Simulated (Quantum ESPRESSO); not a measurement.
# MoSe (Pm-3m) in Quantum ESPRESSO: notebook

The runs below take MoSe through Hubbard U by linear response, with PBEsol+U.

All numbers are computed with Quantum ESPRESSO 7.5; they aren't measurements. Logs are shortened: lines on timing, memory, paths and dates and some standing lists are left out, and cuts for length are marked.

### 1 The crystal as given

It takes space group Pm-3m (No. 221, cubic). Conventional cell: a = 3.500 Å, b = 3.500 Å, c = 3.500 Å, α = 90.00°, β = 90.00°, γ = 90.00°. Around Mo (site symmetry m-3m) lie 8 Se at 3.03 Å. Se (site symmetry m-3m) has 8 Mo at 3.03 Å as nearest neighbours.

The cell was built by a generator and needn't be a form met in nature.

### 2 Hubbard U by linear response, PBEsol+U

File pw.in:

```
&CONTROL
  calculation = 'scf'
  prefix = 'pwscf'
  outdir = './tmp'
  pseudo_dir = './pseudo'
  tprnfor = .true.
  tstress = .true.
  disk_io = 'low'
/
&SYSTEM
  ibrav = 0
  nat = 2
  ntyp = 2
  ecutwfc = 45
  ecutrho = 360
  nbnd = 19
  occupations = 'smearing'
  smearing = 'fd'
  degauss = 0.00367493
/
&ELECTRONS
  conv_thr = 4d-10
  electron_maxstep = 120
  mixing_beta = 0.3
/
ATOMIC_SPECIES
Mo    95.9500 mo_pbesol_v1.uspp.F.UPF
Se    78.9710 se_pbesol_v1.uspp.F.UPF
CELL_PARAMETERS angstrom
   3.5002295900    0.0000000000    0.0000000000
   0.0000000000    3.5002295900    0.0000000000
   0.0000000000    0.0000000000    3.5002295900
ATOMIC_POSITIONS crystal
Mo     0.0000000000    0.0000000000    0.0000000000
Se     0.5000000000    0.5000000000    0.5000000000
K_POINTS automatic
4 4 4 0 0 0
HUBBARD {ortho-atomic}
U Mo-4d 0.0001
```

File scf2.in:

```
&CONTROL
  calculation = 'scf'
  prefix = 'pwscf'
  outdir = './tmp'
  pseudo_dir = './pseudo'
  tprnfor = .true.
  tstress = .true.
  disk_io = 'low'
/
&SYSTEM
  ibrav = 0
  nat = 2
  ntyp = 2
  ecutwfc = 45
  ecutrho = 360
  nbnd = 19
  occupations = 'smearing'
  smearing = 'fd'
  degauss = 0.00367493
/
&ELECTRONS
  conv_thr = 1d-13
  electron_maxstep = 120
  mixing_beta = 0.3
  startingpot = 'file'
  startingwfc = 'file'
/
ATOMIC_SPECIES
Mo    95.9500 mo_pbesol_v1.uspp.F.UPF
Se    78.9710 se_pbesol_v1.uspp.F.UPF
CELL_PARAMETERS angstrom
   3.5002295900    0.0000000000    0.0000000000
   0.0000000000    3.5002295900    0.0000000000
   0.0000000000    0.0000000000    3.5002295900
ATOMIC_POSITIONS crystal
Mo     0.0000000000    0.0000000000    0.0000000000
Se     0.5000000000    0.5000000000    0.5000000000
K_POINTS automatic
4 4 4 0 0 0
HUBBARD {ortho-atomic}
U Mo-4d 0.0001
```

File hp.in:

```
&INPUTHP
  prefix = 'pwscf'
  outdir = './tmp'
  nq1 = 2
  nq2 = 2
  nq3 = 2
  conv_thr_chi = 1d-06
  niter_max = 80
  iverbosity = 1
  alpha_mix(1) = 0.15
/
```

Potentials or basis: GBRV 1.5 PBEsol.

Run with:

```bash
$ OMP_NUM_THREADS=1 pw.x -in pw.in > pw.out
$ OMP_NUM_THREADS=1 pw.x -in scf2.in > scf2.out
$ OMP_NUM_THREADS=1 hp.x -in hp.in > hp.out
```

pw.out:

```text
This program is part of the open-source Quantum ESPRESSO suite
     for quantum simulation of materials; please cite
[... 9 lines left out ...]
     --------------------
     sticks:   dense  smooth     PW     G-vecs:    dense   smooth      PW
     Sum        1245     621    193                33371    11753    2103

     Using Slab Decomposition

     bravais-lattice index     =            0
     lattice parameter (alat)  =       6.6145  a.u.
     unit-cell volume          =     289.3918 (a.u.)^3
     number of atoms/cell      =            2
     number of atomic types    =            2
     number of electrons       =        20.00
     number of Kohn-Sham states=           19
     kinetic-energy cutoff     =      45.0000  Ry
     charge density cutoff     =     360.0000  Ry
     scf convergence threshold =      4.0E-10
     mixing beta               =       0.3000
     number of iterations used =            8  plain     mixing
     Exchange-correlation= SLA  PW   PSX  PSC
                           (   1   4  10   8   0   0   0)
     Hubbard projectors: ortho-atomic
     Hubbard parameters of DFT+U (Dudarev formulation) in eV:
     U(Mo-4d) =  0.0001

     Internal variables: lda_plus_u =T, lda_plus_u_kind = 0

     Internal variables: orbital_resolved =F, hub_pot_fix =F, apply_U = F

     celldm(1)=   6.614475  celldm(2)=   0.000000  celldm(3)=   0.000000
     celldm(4)=   0.000000  celldm(5)=   0.000000  celldm(6)=   0.000000

     crystal axes: (cart. coord. in units of alat)
               a(1) = (   1.000000   0.000000   0.000000 )
               a(2) = (   0.000000   1.000000   0.000000 )
               a(3) = (   0.000000   0.000000   1.000000 )

     reciprocal axes: (cart. coord. in units 2 pi/alat)
               b(1) = (  1.000000  0.000000  0.000000 )
               b(2) = (  0.000000  1.000000  0.000000 )
               b(3) = (  0.000000  0.000000  1.000000 )

     PseudoPot. # 1 for Mo read from file:
     mo_pbesol_v1.uspp.F.UPF
     Pseudo is Ultrasoft + core correction, Zval = 14.0
     Generated by new atomic code, or converted to UPF format
     Using radial grid of  889 points,  6 beta functions with:
                l(1) =   0
                l(2) =   0
                l(3) =   1
                l(4) =   1
                l(5) =   2
                l(6) =   2
     Q(r) pseudized with  6 coefficients,  rinner =    1.000   1.000   1.000
                                                       1.000   1.000

     PseudoPot. # 2 for Se read from file:
     se_pbesol_v1.uspp.F.UPF
     Pseudo is Ultrasoft + core correction, Zval =  6.0
     Generated by new atomic code, or converted to UPF format
     Using radial grid of  877 points,  6 beta functions with:
                l(1) =   0
                l(2) =   0
                l(3) =   1
                l(4) =   1
                l(5) =   2
                l(6) =   2
     Q(r) pseudized with  8 coefficients,  rinner =    1.300   1.300   1.300
                                                       1.300   1.300

     atomic species   valence    mass     pseudopotential
     Mo               14.00    95.95000     Mo( 1.00)
     Se                6.00    78.97100     Se( 1.00)

     48 Sym. Ops., with inversion, found

   Cartesian axes

     site n.     atom                  positions (alat units)
         1        Mo     tau(   1) = (   0.0000000   0.0000000   0.0000000  )
         2        Se     tau(   2) = (   0.5000000   0.5000000   0.5000000  )

     number of k points=    10  Fermi-Dirac smearing, width (Ry)=  0.0037
                       cart. coord. in units 2pi/alat
        k(    1) = (   0.0000000   0.0000000   0.0000000), wk =   0.0312500
        k(    2) = (   0.0000000   0.0000000   0.2500000), wk =   0.1875000
        k(    3) = (   0.0000000   0.0000000  -0.5000000), wk =   0.0937500
        k(    4) = (   0.0000000   0.2500000   0.2500000), wk =   0.3750000
        k(    5) = (   0.0000000   0.2500000  -0.5000000), wk =   0.3750000
        k(    6) = (   0.0000000  -0.5000000  -0.5000000), wk =   0.0937500
        k(    7) = (   0.2500000   0.2500000   0.2500000), wk =   0.2500000
        k(    8) = (   0.2500000   0.2500000  -0.5000000), wk =   0.3750000
        k(    9) = (   0.2500000  -0.5000000  -0.5000000), wk =   0.1875000
        k(   10) = (  -0.5000000  -0.5000000  -0.5000000), wk =   0.0312500

     Dense  grid:    33371 G-vectors     FFT dimensions: (  40,  40,  40)

     Smooth grid:    11753 G-vectors     FFT dimensions: (  30,  30,  30)

     Initial potential from superposition of free atoms

     starting charge      19.9990, renormalised to      20.0000

     STARTING HUBBARD OCCUPATIONS:

     =================== HUBBARD OCCUPATIONS ===================
     ------------------------ ATOM    1 ------------------------
     Tr[ns(  1)] =   4.00000
     eigenvalues:
       0.400  0.400  0.400  0.400  0.400
     eigenvectors (columns):
       1.000  0.000  0.000  0.000  0.000
       0.000  1.000  0.000  0.000  0.000
       0.000  0.000  1.000  0.000  0.000
       0.000  0.000  0.000  1.000  0.000
       0.000  0.000  0.000  0.000  1.000
     occupation matrix ns (before diag.):
       0.400  0.000  0.000  0.000  0.000
       0.000  0.400  0.000  0.000  0.000
       0.000  0.000  0.400  0.000  0.000
       0.000  0.000  0.000  0.400  0.000
       0.000  0.000  0.000  0.000  0.400

     Number of occupied Hubbard levels =    4.0000

     Atomic wfc used for Hubbard projectors are orthogonalized

     Starting wfcs are   17 randomized atomic wfcs +    2 random wfcs

     Self-consistent Calculation

     iteration #  1     ecut=    45.00 Ry     beta= 0.30
     Davidson diagonalization with overlap
     ethr =  1.00E-02,  avg # of iterations =  3.5

     =================== HUBBARD OCCUPATIONS ===================
     ------------------------ ATOM    1 ------------------------
     Tr[ns(  1)] =   5.15831
     eigenvalues:
       0.476  0.476  0.476  0.576  0.576
     eigenvectors (columns):
      -0.000 -0.000 -0.000 -0.193 -0.981
      -0.239 -0.970  0.056 -0.000  0.000
      -0.657  0.204  0.726 -0.000  0.000
       0.000  0.000  0.000 -0.981  0.193
       0.715 -0.136  0.686  0.000 -0.000
     occupation matrix ns (before diag.):
       0.576 -0.000 -0.000 -0.000  0.000
      -0.000  0.476 -0.000  0.000  0.000
      -0.000 -0.000  0.476  0.000  0.000
      -0.000  0.000  0.000  0.576 -0.000
       0.000  0.000  0.000 -0.000  0.476

     Number of occupied Hubbard levels =    5.1583

     Threshold (ethr) on eigenvalues was too large:
     Diagonalizing with lowered threshold

     Davidson diagonalization with overlap
     ethr =  1.31E-04,  avg # of iterations =  3.3

     total energy              =    -182.51490117 Ry
     estimated scf accuracy    <       0.02626996 Ry

     iteration #  2     ecut=    45.00 Ry     beta= 0.30
     Davidson diagonalization with overlap
     ethr =  1.31E-04,  avg # of iterations =  1.0

     total energy              =    -182.51867739 Ry
     estimated scf accuracy    <       0.00629200 Ry

     iteration #  3     ecut=    45.00 Ry     beta= 0.30
     Davidson diagonalization with overlap
     ethr =  3.15E-05,  avg # of iterations =  1.5

     total energy              =    -182.51903862 Ry
     estimated scf accuracy    <       0.00132865 Ry

     iteration #  4     ecut=    45.00 Ry     beta= 0.30
     Davidson diagonalization with overlap
     ethr =  6.64E-06,  avg # of iterations =  2.9

     total energy              =    -182.51924153 Ry
     estimated scf accuracy    <       0.00012828 Ry

     iteration #  5     ecut=    45.00 Ry     beta= 0.30
     Davidson diagonalization with overlap
     ethr =  6.41E-07,  avg # of iterations =  4.2

     total energy              =    -182.51926670 Ry
     estimated scf accuracy    <       0.00001076 Ry

     iteration #  6     ecut=    45.00 Ry     beta= 0.30
     Davidson diagonalization with overlap
     ethr =  5.38E-08,  avg # of iterations =  2.7

     total energy              =    -182.51926988 Ry
     estimated scf accuracy    <       0.00000049 Ry

     iteration #  7     ecut=    45.00 Ry     beta= 0.30
     Davidson diagonalization with overlap
     ethr =  2.46E-09,  avg # of iterations =  4.1

     total energy              =    -182.51927018 Ry
     estimated scf accuracy    <       0.00000028 Ry

     iteration #  8     ecut=    45.00 Ry     beta= 0.30
     Davidson diagonalization with overlap
     ethr =  1.39E-09,  avg # of iterations =  2.2

     End of self-consistent calculation

     =================== HUBBARD OCCUPATIONS ===================
     ------------------------ ATOM    1 ------------------------
     Tr[ns(  1)] =   5.00647
     eigenvalues:
       0.454  0.454  0.454  0.570  0.570
     eigenvectors (columns):
      -0.000 -0.000 -0.000 -0.071 -0.997
      -0.230  0.254 -0.939 -0.000  0.000
      -0.652  0.676  0.343 -0.000  0.000
       0.000  0.000  0.000 -0.997  0.071
       0.722  0.692  0.010  0.000 -0.000
     occupation matrix ns (before diag.):
       0.570 -0.000 -0.000 -0.000  0.000
      -0.000  0.454 -0.000  0.000  0.000
      -0.000 -0.000  0.454  0.000  0.000
      -0.000  0.000  0.000  0.570 -0.000
       0.000  0.000  0.000 -0.000  0.454

     Number of occupied Hubbard levels =    5.0065

          k = 0.0000 0.0000 0.0000 (  1419 PWs)   bands (ev):

   -49.8430 -23.8559 -23.8559 -23.8559  -3.0335   9.2615   9.2615   9.7514
     9.7514   9.7514  11.7794  11.7794  11.7794  12.0481  19.7258  19.7258
    25.0672  25.0672  25.0672

          k = 0.0000 0.0000 0.2500 (  1446 PWs)   bands (ev):

   -49.8408 -23.8971 -23.8524 -23.8524  -2.6364   6.5214   9.1333   9.1333
     9.5091  10.8960  11.8608  12.7881  12.7881  14.2958  18.4972  20.4377
    21.4508  21.4508  23.4570

          k = 0.0000 0.0000-0.5000 (  1462 PWs)   bands (ev):

   -49.8386 -23.9379 -23.8488 -23.8488  -2.1487   4.8543   8.7145   8.7145
     9.7926  11.9451  12.5072  13.8408  13.8408  15.3285  17.4527  18.2268
    19.2935  19.2935  25.2888

          k = 0.0000 0.2500 0.2500 (  1480 PWs)   bands (ev):

   -49.8386 -23.8937 -23.8918 -23.8490  -2.3224   6.6146   7.4465   9.2652
    10.0684  11.3080  11.6097  11.6734  13.0936  16.0354  18.4521  20.0527
    21.0849  21.3001  23.4847

          k = 0.0000 0.2500-0.5000 (  1498 PWs)   bands (ev):

   -49.8364 -23.9328 -23.8884 -23.8457  -1.9542   5.5667   7.6262   9.2833
     9.9708  11.3519  11.8828  12.4436  12.8244  15.3964  17.6984  20.1200
    21.1256  21.1594  24.8559

          k = 0.0000-0.5000-0.5000 (  1492 PWs)   bands (ev):

   -49.8341 -23.9275 -23.9275 -23.8424  -1.7372   6.6698   6.6698   9.3253
    10.8190  10.8775  10.8775  11.0979  12.7101  14.6379  19.8887  19.8887
    20.9683  24.6419  24.6420

          k = 0.2500 0.2500 0.2500 (  1469 PWs)   bands (ev):

   -49.8363 -23.8902 -23.8877 -23.8877  -2.0342   7.2984   7.3005   7.3005
    10.7336  10.7336  11.4517  12.8959  12.8959  15.5774  19.3765  19.3765
    21.4190  21.7510  21.7510

          k = 0.2500 0.2500-0.5000 (  1472 PWs)   bands (ev):

   -49.8341 -23.9278 -23.8851 -23.8836  -1.6981   5.9563   7.1384   8.3008
    10.6477  10.8108  11.1389  12.7190  13.9337  15.7574  17.4236  17.6472
    21.7779  23.7381  24.4293

          k = 0.2500-0.5000-0.5000 (  1460 PWs)   bands (ev):

   -49.8319 -23.9228 -23.9228 -23.8804  -1.4029   6.3416   6.3416   7.6362
    10.5274  11.8039  11.8039  12.7400  13.4569  14.6363  17.3171  17.3172
    21.4920  23.5447  27.6225

          k =-0.5000-0.5000-0.5000 (  1472 PWs)   bands (ev):

   -49.8297 -23.9182 -23.9182 -23.9182  -0.9965   6.0624   6.0624   6.0624
    12.7701  12.7701  14.0928  14.0928  14.0928  14.1165  14.1165  14.1165
    18.2435  29.3861  29.3864

     the Fermi energy is    11.3646 ev

!    total energy              =    -182.51927024 Ry
     estimated scf accuracy    <          1.6E-10 Ry
     smearing contrib. (-TS)   =      -0.00227515 Ry
     internal energy E=F+TS    =    -182.51699509 Ry

     The total energy is F=E-TS. E is the sum of the following terms:
     one-electron contribution =     -44.05991631 Ry
     hartree contribution      =      29.67844598 Ry
     xc contribution           =     -48.25024853 Ry
     ewald contribution        =    -119.88528529 Ry
     Hubbard energy            =       0.00000907 Ry

     convergence has been achieved in   8 iterations

     Forces acting on atoms (cartesian axes, Ry/au):

     atom    1 type  1   force =     0.00000000    0.00000000    0.00000000
     atom    2 type  2   force =     0.00000000    0.00000000    0.00000000

     Total force =     0.000000     Total SCF correction =     0.000000

     Computing stress (Cartesian axis) and pressure

          total   stress  (Ry/bohr**3)                   (kbar)     P=     -310.75
  -0.00211246   0.00000000   0.00000000         -310.75        0.00        0.00
   0.00000000  -0.00211246   0.00000000            0.00     -310.75        0.00
   0.00000000   0.00000000  -0.00211246            0.00        0.00     -310.75

=------------------------------------------------------------------------------=
   JOB DONE.
=------------------------------------------------------------------------------=
```

It took 2.2 min on 1 thread of Arm Neoverse V1, shared host; peak memory 0.15 GiB.

What came out:

```
Free energy                    : -2483.3012 eV
Pressure                       : -31.1 GPa
Band gap on the k mesh         : none (metal or under the smearing width)
Hubbard U from linear response : 3.81 eV
```

Eigenvalues of the final occupation matrices:
| site | spin | trace | eigenvalues |
| --- | --- | --- | --- |
| Mo 1 4d | each | 2.50 | 0.45 0.45 0.45 0.57 0.57 |

Hubbard U from linear response:
| site | manifold | U (eV) |
| --- | --- | --- |
| 1 | Mo-4d | 3.81 |
On the first site the bare response is -2.993 and the screened one -0.233 eV⁻¹.

Caveat: the k mesh is coarse (spacing up to 0.45 Å⁻¹), so the values aren't converged; the pressure on the cell as given is tens of GPa; U without spin polarisation on a metal has little footing.

### 3 Hubbard U by linear response, PBEsol+U

Edit pw.in of step 2 so:

```diff
@@ -38,2 +38,2 @@
 HUBBARD {ortho-atomic}
-U Mo-4d 0.0001
+U Mo-4d 2.0
```

Edit scf2.in of step 2 so:

```diff
@@ -40,2 +40,2 @@
 HUBBARD {ortho-atomic}
-U Mo-4d 0.0001
+U Mo-4d 2.0
```

hp.in is that of step 2.

Potentials or basis: GBRV 1.5 PBEsol.

Run with:

```bash
$ OMP_NUM_THREADS=1 pw.x -in pw.in > pw.out
$ OMP_NUM_THREADS=1 pw.x -in scf2.in > scf2.out
$ OMP_NUM_THREADS=1 hp.x -in hp.in > hp.out
```

pw.out:

```text
This program is part of the open-source Quantum ESPRESSO suite
     for quantum simulation of materials; please cite
[... 9 lines left out ...]
     --------------------
     sticks:   dense  smooth     PW     G-vecs:    dense   smooth      PW
     Sum        1245     621    193                33371    11753    2103

     Using Slab Decomposition

     bravais-lattice index     =            0
     lattice parameter (alat)  =       6.6145  a.u.
     unit-cell volume          =     289.3918 (a.u.)^3
     number of atoms/cell      =            2
     number of atomic types    =            2
     number of electrons       =        20.00
     number of Kohn-Sham states=           19
     kinetic-energy cutoff     =      45.0000  Ry
     charge density cutoff     =     360.0000  Ry
     scf convergence threshold =      4.0E-10
     mixing beta               =       0.3000
     number of iterations used =            8  plain     mixing
     Exchange-correlation= SLA  PW   PSX  PSC
                           (   1   4  10   8   0   0   0)
[... 305 lines left out ...]
    21.4777  23.5610  27.6343

          k =-0.5000-0.5000-0.5000 (  1472 PWs)   bands (ev):

   -49.8741 -23.9609 -23.9609 -23.9609  -0.9413   6.1333   6.1333   6.1333
    12.5212  12.5212  14.0925  14.0925  14.0925  14.1929  14.1929  14.1929
    18.2267  29.4065  29.4066

     the Fermi energy is    11.4475 ev

!    total energy              =    -182.33868808 Ry
     estimated scf accuracy    <          2.6E-11 Ry
     smearing contrib. (-TS)   =      -0.00320960 Ry
     internal energy E=F+TS    =    -182.33547848 Ry

     The total energy is F=E-TS. E is the sum of the following terms:
     one-electron contribution =     -44.03176401 Ry
     hartree contribution      =      29.66208685 Ry
     xc contribution           =     -48.25810936 Ry
     ewald contribution        =    -119.88528529 Ry
     Hubbard energy            =       0.17759333 Ry

     convergence has been achieved in  14 iterations

     Forces acting on atoms (cartesian axes, Ry/au):

     atom    1 type  1   force =     0.00000000    0.00000000    0.00000000
     atom    2 type  2   force =     0.00000000    0.00000000    0.00000000

     Total force =     0.000000     Total SCF correction =     0.000000

     Computing stress (Cartesian axis) and pressure

          total   stress  (Ry/bohr**3)                   (kbar)     P=     -302.80
  -0.00205837   0.00000000   0.00000000         -302.80        0.00        0.00
   0.00000000  -0.00205837   0.00000000            0.00     -302.80        0.00
   0.00000000   0.00000000  -0.00205837            0.00        0.00     -302.80

=------------------------------------------------------------------------------=
   JOB DONE.
=------------------------------------------------------------------------------=
```

It took 2.2 min on 1 thread of Arm Neoverse V1, shared host; peak memory 0.15 GiB.

Results:

* Free energy: -2480.8442 eV
* Pressure: -30.3 GPa
* Band gap on the k mesh: none (metal or under the smearing width)
* Hubbard U from linear response: 3.80 eV

Eigenvalues of the final occupation matrices:
| site | spin | trace | eigenvalues |
| --- | --- | --- | --- |
| Mo 1 4d | each | 2.49 | 0.42 0.42 0.42 0.61 0.61 |

Hubbard U from linear response:
| site | manifold | U (eV) |
| --- | --- | --- |
| 1 | Mo-4d | 3.80 |
On the first site the bare response is -3.269 and the screened one -0.235 eV⁻¹.

Caveat: the k mesh is coarse (spacing up to 0.45 Å⁻¹), so the values aren't converged; the pressure on the cell as given is tens of GPa; U without spin polarisation on a metal has little footing.

(Continued in part 2 of 2.)
